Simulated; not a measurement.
# SrCl₂: a line through an energy map

One line of a two-coordinate grid on SrCl2 (Fm-3m, No. 225; 3 atoms in the cell): amplitude of mode 4 (139 cm⁻¹) is varied, at amplitude of mode 5 (139 cm⁻¹) = −0.036 Å.

Program: an electronic-structure code. Level of theory: DFT r2SCAN, scalar-relativistic, plane waves, PAW. These are calculated values, not measurements.

**1. Starting point**

The structure is cubic, space group Fm-3m (No. 225). The conventional cell has a = 6.996 Å, b = 6.996 Å, c = 6.996 Å, α = 90.00°, β = 90.00°, γ = 90.00°. Around Sr (site symmetry m-3m) lie 8 Cl at 3.03 Å. Around Cl (site symmetry -43m) lie 4 Sr at 3.03 Å.

Coordinates:

```cif
data_structure
_symmetry_space_group_name_H-M 'Fm-3m'
_symmetry_Int_Tables_number 225
_cell_length_a 6.9960
_cell_length_b 6.9960
_cell_length_c 6.9960
_cell_angle_alpha 90.000
_cell_angle_beta 90.000
_cell_angle_gamma 90.000
_cell_volume 342.41
loop_
_atom_site_label
_atom_site_type_symbol
_atom_site_symmetry_multiplicity
_atom_site_Wyckoff_symbol
_atom_site_fract_x
_atom_site_fract_y
_atom_site_fract_z
_atom_site_occupancy
Sr1 Sr 4 a 0.00000 0.00000 0.00000 1
Cl1 Cl 8 c 0.25000 0.75000 0.75000 1
```

This cell was relaxed beforehand with the same method: volume 28.53 Å³/atom, gap on the mesh 5.94 eV.

**2. The scan**

The energy is mapped over two normal modes frozen in (zone-centre modes of the cell shown).

First coordinate, amplitude of mode 4 (139 cm⁻¹), largest displacement: 11 values from −0.181 Å. Second coordinate, amplitude of mode 5 (139 cm⁻¹), largest displacement: 11 values from −0.181 Å.

Nothing else is relaxed (the cell and all other modes fixed). Energies count from the relaxed high-symmetry cell. Points are written as (first, second).

The modes come from a phonon run on the reference cell, made beforehand.

Displacement patterns for an amplitude of 1 (Å):

| atom | x1 | y1 | z1 | x2 | y2 | z2 |
| --- | --- | --- | --- | --- | --- | --- |
| Sr1 | 0.809 | 0.000 | 0.000 | 0.000 | 0.809 | 0.000 |
| Cl2 | -1.000 | 0.000 | 0.000 | 0.000 | -1.000 | 0.000 |
| Cl3 | -1.000 | 0.000 | 0.000 | 0.000 | -1.000 | 0.000 |

**3. Point (−0.181 Å, −0.036 Å)**

Contents of input.yaml:

```yaml
crystal:
  lattice:
    - [0.0, 3.4979774592, 3.4979774592]
    - [3.4979774592, 0.0, 3.4979774592]
    - [3.4979774592, 3.4979774592, 0.0]
  atoms:
    - { symbol: Sr, position: [0.0167480615, -0.0167480615, -0.0251220922] }
    - { symbol: Cl, position: [0.2293023252, 0.2706976748, 0.2810465122] }
    - { symbol: Cl, position: [0.7293023252, 0.7706976748, 0.7810465122] }
basis:
  ecutwfc: 340.0
kpoints:
  mp_grid: { grid: [6, 6, 6] }
hamiltonian:
  xc: r2scan
scf:
  occupations: { method: gaussian, width: 0.05 }
output:
  forces: true
  stress: true
  eigenvalues: true
```

Started as:

```console
$ dft run input.yaml --threads 1 --pin off --max-ram 2048MiB --backend cpu --events-out ev --progress --plain --runs-dir out
```

Further runs follow: the other points of the line.

Before running it: what results should come out? Wanted: for each run, amplitude of mode 4; energy; slope; pressure; largest force on an atom.

The runs gave:

```
amplitude of mode 4 (139 cm⁻¹), largest displacement (Å)  step  energy (meV)  slope (meV per Å)  pressure (GPa)  largest force on an atom (eV/Å)
                                                  −0.181     3           160              −1722            1.34                             0.98
                                                  −0.145     4           104              −1369            0.88                             0.79
                                                  −0.109     5            61              −1021            0.51                             0.60
                                                  −0.072     6            30               −678            0.25                             0.42
                                                  −0.036     7            12               −338            0.09                             0.26
                                                   0.000     –             6                  0            0.04                             0.18
                                                   0.036     –            12                338            0.09                             0.26
                                                   0.072     –            30                678            0.25                             0.42
                                                   0.109     –            61               1021            0.51                             0.60
                                                   0.145     –           104               1369            0.88                             0.79
                                                   0.181     –           160               1722            1.34                             0.98
```

Energies count from the relaxed high-symmetry cell. Rows without a step come from runs not printed here or follow by symmetry. Slopes come from the forces and the stress, not from differences of energies.

Along the line the energy is lowest at 0.000 Å, 6 meV from the zero. The highest point, at −0.181 Å, lies 154 meV above the lowest. This is one cut through a surface in two coordinates; the map's lowest point lies off it. The cutoff or the k-mesh is coarse on purpose, so the map is rough. In some runs cutoff or mesh lie under the advised values, so their numbers carry a basis error.

Timing: 6 timed runs behind this (inputs of 3 atoms) needed 6.5 s to 3 min of wall time each (median 11 s), on one thread of Arm Neoverse V2. Among them: r2SCAN cell relaxation, 6.5 s; r2SCAN single point (4 runs), 7.7 to 11 s each. Each time covers all that its run computed. The hosts were shared, so the times are rough. The program was a development build.
